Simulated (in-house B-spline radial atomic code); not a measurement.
# La³⁺: a test of the first knot

Aim: see how the result and the number of iterations for La³⁺ depend on the first knot.

Program: in-house B-spline radial atomic code version 1. Level of theory: non-relativistic LC-wPBE, spherical fractional occupations, point nucleus, basis-set limit. These are calculated values, not measurements, unless marked.

### 1 Starting point

* element: lanthanum (Z = 57)
* charge: +3
* electrons: 54
* configuration: [Kr] 4d10 5s2 5p6
* Hamiltonian: non-relativistic
* nucleus: point

Outer shells as boxes (Hund's rule):

[Kr] 4d10 5s2 5p6
```
[Kr] core
4d [↑↓][↑↓][↑↓][↑↓][↑↓]
5s [↑↓]
5p [↑↓][↑↓][↑↓]
```

A run counts as converged when the orbital gradient is under the tolerance times 57 hartree (or under the basis's noise floor) and the energy moved by less than 1e-8 hartree times the root of its size. Energy differences under 2e-05 hartree are noise.

Settings of the run:

```ini
Z = 57
electrons = 54.0
configuration = [Kr] 4d10 5s2 5p6
hamiltonian = nr
method = lc_wpbe
spin_polarised = False
knot_spacing = 0.22
spline_order = 8
gauss_points = 12
box_radius = 16.22
max_iterations = 70
damping = 0.5
damped_steps = 3
diis_vectors = 10
tolerance = 1e-08
start = Thomas-Fermi
```

The reference is known from an earlier run: -8221.902978 hartree in all. Up to eight levels, counted from the top:

| orbital | occupation | energy (eV) | <r> (bohr) |
| --- | --- | --- | --- |
| 3s | 2 | -1251.29 | 0.2997 |
| 3p | 6 | -1115.34 | 0.2897 |
| 3d | 10 | -862.45 | 0.2605 |
| 4s | 2 | -275.12 | 0.6839 |
| 4p | 6 | -224.81 | 0.7056 |
| 4d | 10 | -136.56 | 0.7631 |
| 5s | 2 | -64.475 | 1.614 |
| 5p | 6 | -49.173 | 1.772 |

### 2 First knot 1.75e-06

Settings: those of step 1 with these lines changed.

```diff
@@ -10,2 +10,3 @@
 box_radius = 16.22
+first_knot = 1.75e-06
 max_iterations = 70
```

Started as:

```sh
> python run_scf.py task.json out
```

task.json lists these runs, among others, and the program works through them in turn.

From the run's result record (rounded, not every field):

```text
{
  "status": "converged",
  "scf [iteration, energy, orbital gradient]": [
    [1, -8209.85407565, 0.707],
    [2, -8217.54572613, 0.393],
    [3, -8221.6956525, 0.0817],
    [4, -8221.89106569, 0.0253],
    [5, -8221.90042372, 0.0101],
    [6, -8221.90297598, 0.000936],
    [7, -8221.90298677, 0.000264],
    [8, -8221.90298804, 2.23e-05],
    [9, -8221.90298805, 8.91e-07]
  ],
  "energy [hartree]": {"total": -8221.90298805, "kinetic": 8219.05985544, "nuclear": -19413.2441243, "coulomb": 3168.06656718, "exact_exchange": -11.8070833991, "xc": -183.978202921},
  "orbitals [hartree, bohr; first row names the columns]": [
    ["name", "occ", "eps", "<r>"],
    ["1s", 2.0, -1358.0398, 0.026645],
    ["2s", 2.0, -211.06828, 0.11422],
    ["2p", 6.0, -199.44072, 0.097115],
    ["3s", 2.0, -45.983941, 0.29968],
    ["3p", 6.0, -40.98789, 0.28968],
    ["3d", 10.0, -31.694621, 0.26047],
    ["4s", 2.0, -10.110347, 0.68386],
    ["4p", 6.0, -8.261617, 0.70562],
    ["4d", 10.0, -5.0184378, 0.76312],
    ["5s", 2.0, -2.3693951, 1.614],
    ["5p", 6.0, -1.8070712, 1.772]
  ],
  "sum_r [bohr^k]": {"-1": 340.5832, "1": 32.89912, "2": 39.87345},
  "energy_minus_base [hartree]": -9.5821797e-06
}
```

Run time: 0.51 s. Hardware: 1 thread, shared host.

energy_minus_base is the energy less that of the reference run.

### 3 First knot 1.75e-05

Settings: those of step 2 with these lines changed.

```diff
@@ -10,3 +10,3 @@
 box_radius = 16.22
-first_knot = 1.75e-06
+first_knot = 1.75e-05
 max_iterations = 70
```

Main fields:

```text
{
  "status": "converged",
  "scf [iteration, energy, orbital gradient]": [
    [1, -8209.85377329, 0.715],
    [2, -8217.54544143, 0.412],
    [3, -8221.69561104, 0.0802],
    [4, -8221.89105361, 0.0279],
    [5, -8221.9004161, 0.0101],
    [6, -8221.90296846, 0.000977],
    [7, -8221.90297926, 0.000266],
    [8, -8221.90298054, 1.92e-05],
    [9, -8221.90298055, 1.09e-06]
  ],
  "energy [hartree]": {"total": -8221.90298055, "kinetic": 8219.06020625, "nuclear": -19413.2446749, "coulomb": 3168.06676662, "exact_exchange": -11.8070829664, "xc": -183.97819555},
  "orbitals [hartree, bohr; first row names the columns]": [
    ["name", "occ", "eps", "<r>"],
    ["1s", 2.0, -1358.0398, 0.026645],
    ["2s", 2.0, -211.06827, 0.11422],
    ["2p", 6.0, -199.44072, 0.097115],
    ["3s", 2.0, -45.983933, 0.29968],
    ["3p", 6.0, -40.987882, 0.28968],
    ["3d", 10.0, -31.694614, 0.26047],
    ["4s", 2.0, -10.110348, 0.68386],
    ["4p", 6.0, -8.2616175, 0.70562],
    ["4d", 10.0, -5.0184379, 0.76312],
    ["5s", 2.0, -2.3694006, 1.614],
    ["5p", 6.0, -1.8070769, 1.772]
  ],
  "sum_r [bohr^k]": {"-1": 340.5832, "1": 32.89912, "2": 39.8735},
  "energy_minus_base [hartree]": -2.08653182e-06
}
```

Wall time 0.39 s (1 thread, shared host).

### 4 First knot 0.000175

Settings: those of step 3 with these lines changed.

```diff
@@ -10,3 +10,3 @@
 box_radius = 16.22
-first_knot = 1.75e-05
+first_knot = 0.000175
 max_iterations = 70
```

Main fields:

```text
{
  "status": "converged",
  "scf [iteration, energy, orbital gradient]": [
    [1, -8209.85406806, 0.703],
    [2, -8217.54575894, 0.399],
    [3, -8221.69565631, 0.082],
    [4, -8221.89106939, 0.0262],
    [5, -8221.90042284, 0.01],
    [6, -8221.90297505, 0.000943],
    [7, -8221.90298584, 0.000261],
    [8, -8221.90298711, 2.2e-05],
    [9, -8221.90298712, 9.38e-07]
  ],
  "energy [hartree]": {"total": -8221.90298712, "kinetic": 8219.05991295, "nuclear": -19413.2441375, "coulomb": 3168.0665248, "exact_exchange": -11.80708304, "xc": -183.978204357},
  "orbitals [hartree, bohr; first row names the columns]": [
    ["name", "occ", "eps", "<r>"],
    ["1s", 2.0, -1358.0398, 0.026645],
    ["2s", 2.0, -211.06828, 0.11422],
    ["2p", 6.0, -199.44072, 0.097115],
    ["3s", 2.0, -45.983941, 0.29968],
    ["3p", 6.0, -40.987889, 0.28968],
    ["3d", 10.0, -31.694621, 0.26047],
    ["4s", 2.0, -10.11035, 0.68386],
    ["4p", 6.0, -8.2616201, 0.70562],
    ["4d", 10.0, -5.0184404, 0.76312],
    ["5s", 2.0, -2.3693955, 1.614],
    ["5p", 6.0, -1.8070719, 1.772]
  ],
  "sum_r [bohr^k]": {"-1": 340.5832, "1": 32.89913, "2": 39.87349},
  "energy_minus_base [hartree]": -8.65298716e-06
}
```

Wall time 0.31 s (1 thread, shared host).

### 5 First knot 0.00175

Settings: those of step 4 with these lines changed.

```diff
@@ -10,3 +10,3 @@
 box_radius = 16.22
-first_knot = 0.000175
+first_knot = 0.00175
 max_iterations = 70
```

Main fields:

```text
{
  "status": "converged",
  "scf [iteration, energy, orbital gradient]": [
    [1, -8209.85381018, 0.717],
    [2, -8217.54543897, 0.409],
    [3, -8221.69561462, 0.0806],
    [4, -8221.89105443, 0.0275],
    [5, -8221.90041603, 0.0101],
    [6, -8221.90296291, 0.000972],
    [7, -8221.9029737, 0.000269],
    [8, -8221.90297498, 2.03e-05],
    [9, -8221.90297499, 1.07e-06],
    [10, -8221.90297499, 5.5e-08]
  ],
  "energy [hartree]": {"total": -8221.90297499, "kinetic": 8219.0601458, "nuclear": -19413.2446507, "coulomb": 3168.06680103, "exact_exchange": -11.8070834679, "xc": -183.978187642},
  "orbitals [hartree, bohr; first row names the columns]": [
    ["name", "occ", "eps", "<r>"],
    ["1s", 2.0, -1358.0398, 0.026645],
    ["2s", 2.0, -211.06827, 0.11422],
    ["2p", 6.0, -199.44072, 0.097115],
    ["3s", 2.0, -45.983934, 0.29968],
    ["3p", 6.0, -40.987883, 0.28968],
    ["3d", 10.0, -31.694614, 0.26047],
    ["4s", 2.0, -10.110345, 0.68386],
    ["4p", 6.0, -8.2616146, 0.70562],
    ["4d", 10.0, -5.0184355, 0.76312],
    ["5s", 2.0, -2.3693989, 1.614],
    ["5p", 6.0, -1.807075, 1.772]
  ],
  "sum_r [bohr^k]": {"-1": 340.5832, "1": 32.89911, "2": 39.87345},
  "energy_minus_base [hartree]": 3.47651621e-06
}
```

It took 0.25 s on 1 thread, shared host.

### 6 First knot 0.00526

Settings: those of step 5 with these lines changed.

```diff
@@ -10,3 +10,3 @@
 box_radius = 16.22
-first_knot = 0.00175
+first_knot = 0.00526
 max_iterations = 70
```

Main fields:

```text
{
  "status": "converged",
  "scf [iteration, energy, orbital gradient]": [
    [1, -8209.85382815, 0.729],
    [2, -8217.54545167, 0.41],
    [3, -8221.6956152, 0.0806],
    [4, -8221.89105456, 0.0275],
    [5, -8221.90041621, 0.0101],
    [6, -8221.90296309, 0.000972],
    [7, -8221.90297388, 0.000269],
    [8, -8221.90297516, 2.03e-05],
    [9, -8221.90297516, 1.07e-06],
    [10, -8221.90297516, 5.51e-08]
  ],
  "energy [hartree]": {"total": -8221.90297517, "kinetic": 8219.06014844, "nuclear": -19413.2446533, "coulomb": 3168.06680107, "exact_exchange": -11.8070834604, "xc": -183.978187914},
  "orbitals [hartree, bohr; first row names the columns]": [
    ["name", "occ", "eps", "<r>"],
    ["1s", 2.0, -1358.0398, 0.026645],
    ["2s", 2.0, -211.06827, 0.11422],
    ["2p", 6.0, -199.44072, 0.097115],
    ["3s", 2.0, -45.983934, 0.29968],
    ["3p", 6.0, -40.987883, 0.28968],
    ["3d", 10.0, -31.694614, 0.26047],
    ["4s", 2.0, -10.110345, 0.68386],
    ["4p", 6.0, -8.2616147, 0.70562],
    ["4d", 10.0, -5.0184356, 0.76312],
    ["5s", 2.0, -2.369399, 1.614],
    ["5p", 6.0, -1.8070751, 1.772]
  ],
  "sum_r [bohr^k]": {"-1": 340.5832, "1": 32.89911, "2": 39.87345},
  "energy_minus_base [hartree]": 3.29863906e-06
}
```

Run time: 0.21 s. Hardware: 1 thread, shared host.

### 7 First knot 0.0175

Settings: those of step 6 with these lines changed.

```diff
@@ -10,3 +10,3 @@
 box_radius = 16.22
-first_knot = 0.00526
+first_knot = 0.0175
 max_iterations = 70
```

Main fields:

```text
{
  "status": "converged",
  "scf [iteration, energy, orbital gradient]": [
    [1, -8209.85362464, 1.03],
    [2, -8217.54548012, 0.404],
    [3, -8221.69563578, 0.0822],
    [4, -8221.89106497, 0.027],
    [5, -8221.90042649, 0.00998],
    [6, -8221.90297888, 0.000951],
    [7, -8221.90298967, 0.00026],
    [8, -8221.90299095, 2.15e-05],
    [9, -8221.90299096, 9.83e-07],
    [10, -8221.90299096, 5.95e-08]
  ],
  "energy [hartree]": {"total": -8221.90299096, "kinetic": 8219.05999378, "nuclear": -19413.2442358, "coulomb": 3168.06654535, "exact_exchange": -11.807083077, "xc": -183.978211227},
  "orbitals [hartree, bohr; first row names the columns]": [
    ["name", "occ", "eps", "<r>"],
    ["1s", 2.0, -1358.0398, 0.026645],
    ["2s", 2.0, -211.06828, 0.11422],
    ["2p", 6.0, -199.44072, 0.097115],
    ["3s", 2.0, -45.983939, 0.29968],
    ["3p", 6.0, -40.987887, 0.28968],
    ["3d", 10.0, -31.69462, 0.26047],
    ["4s", 2.0, -10.110352, 0.68386],
    ["4p", 6.0, -8.2616219, 0.70562],
    ["4d", 10.0, -5.0184419, 0.76312],
    ["5s", 2.0, -2.3693963, 1.614],
    ["5p", 6.0, -1.8070731, 1.772]
  ],
  "sum_r [bohr^k]": {"-1": 340.5832, "1": 32.89913, "2": 39.87349},
  "energy_minus_base [hartree]": -1.24939779e-05
}
```

It took 0.17 s on 1 thread, shared host.

### 8 First knot 0.0526

Settings: those of step 7 with these lines changed.

```diff
@@ -10,3 +10,3 @@
 box_radius = 16.22
-first_knot = 0.0175
+first_knot = 0.0526
 max_iterations = 70
```

Main fields:

```text
{
  "status": "converged",
  "scf [iteration, energy, orbital gradient]": [
    [1, -8209.84694461, 2.34],
    [2, -8217.53872609, 0.404],
    [3, -8221.68884926, 0.0822],
    [4, -8221.88427692, 0.027],
    [5, -8221.89363834, 0.00998],
    [6, -8221.89619071, 0.000968],
    [7, -8221.89620151, 0.000261],
    [8, -8221.89620278, 2.15e-05],
    [9, -8221.89620279, 9.82e-07],
    [10, -8221.89620279, 5.96e-08]
  ],
  "energy [hartree]": {"total": -8221.89620279, "kinetic": 8218.9786507, "nuclear": -19413.1568796, "coulomb": 3168.06812509, "exact_exchange": -11.8070831063, "xc": -183.979015861},
  "orbitals [hartree, bohr; first row names the columns]": [
    ["name", "occ", "eps", "<r>"],
    ["1s", 2.0, -1358.0359, 0.026645],
    ["2s", 2.0, -211.06817, 0.11422],
    ["2p", 6.0, -199.44071, 0.097115],
    ["3s", 2.0, -45.983917, 0.29968],
    ["3p", 6.0, -40.987888, 0.28968],
    ["3d", 10.0, -31.694621, 0.26047],
    ["4s", 2.0, -10.110347, 0.68386],
    ["4p", 6.0, -8.2616223, 0.70562],
    ["4d", 10.0, -5.0184421, 0.76312],
    ["5s", 2.0, -2.3693955, 1.614],
    ["5p", 6.0, -1.8070732, 1.772]
  ],
  "sum_r [bohr^k]": {"-1": 340.5817, "1": 32.89913, "2": 39.87349},
  "energy_minus_base [hartree]": 0.00677567238
}
```

Wall time 0.14 s (1 thread, shared host).

### 9 Results

| run | outcome | iterations | energy less the reference (hartree) |
| --- | --- | --- | --- |
| reference | converged | 10 | 0 |
| first knot 1.75e-06 | converged | 9 | below noise |
| first knot 1.75e-05 | converged | 9 | below noise |
| first knot 0.000175 | converged | 9 | below noise |
| first knot 0.00175 | converged | 10 | below noise |
| first knot 0.00526 | converged | 10 | below noise |
| first knot 0.0175 | converged | 10 | below noise |
| first knot 0.0526 | converged | 10 | +0.00678 |

Of 7 changed inputs, 6 gave the reference energy within 2e-05 hartree and 1 converged to another value. The worst converged miss is +0.00678 hartree (first knot 0.0526): the first knot lies too far out to describe the region near the nucleus.
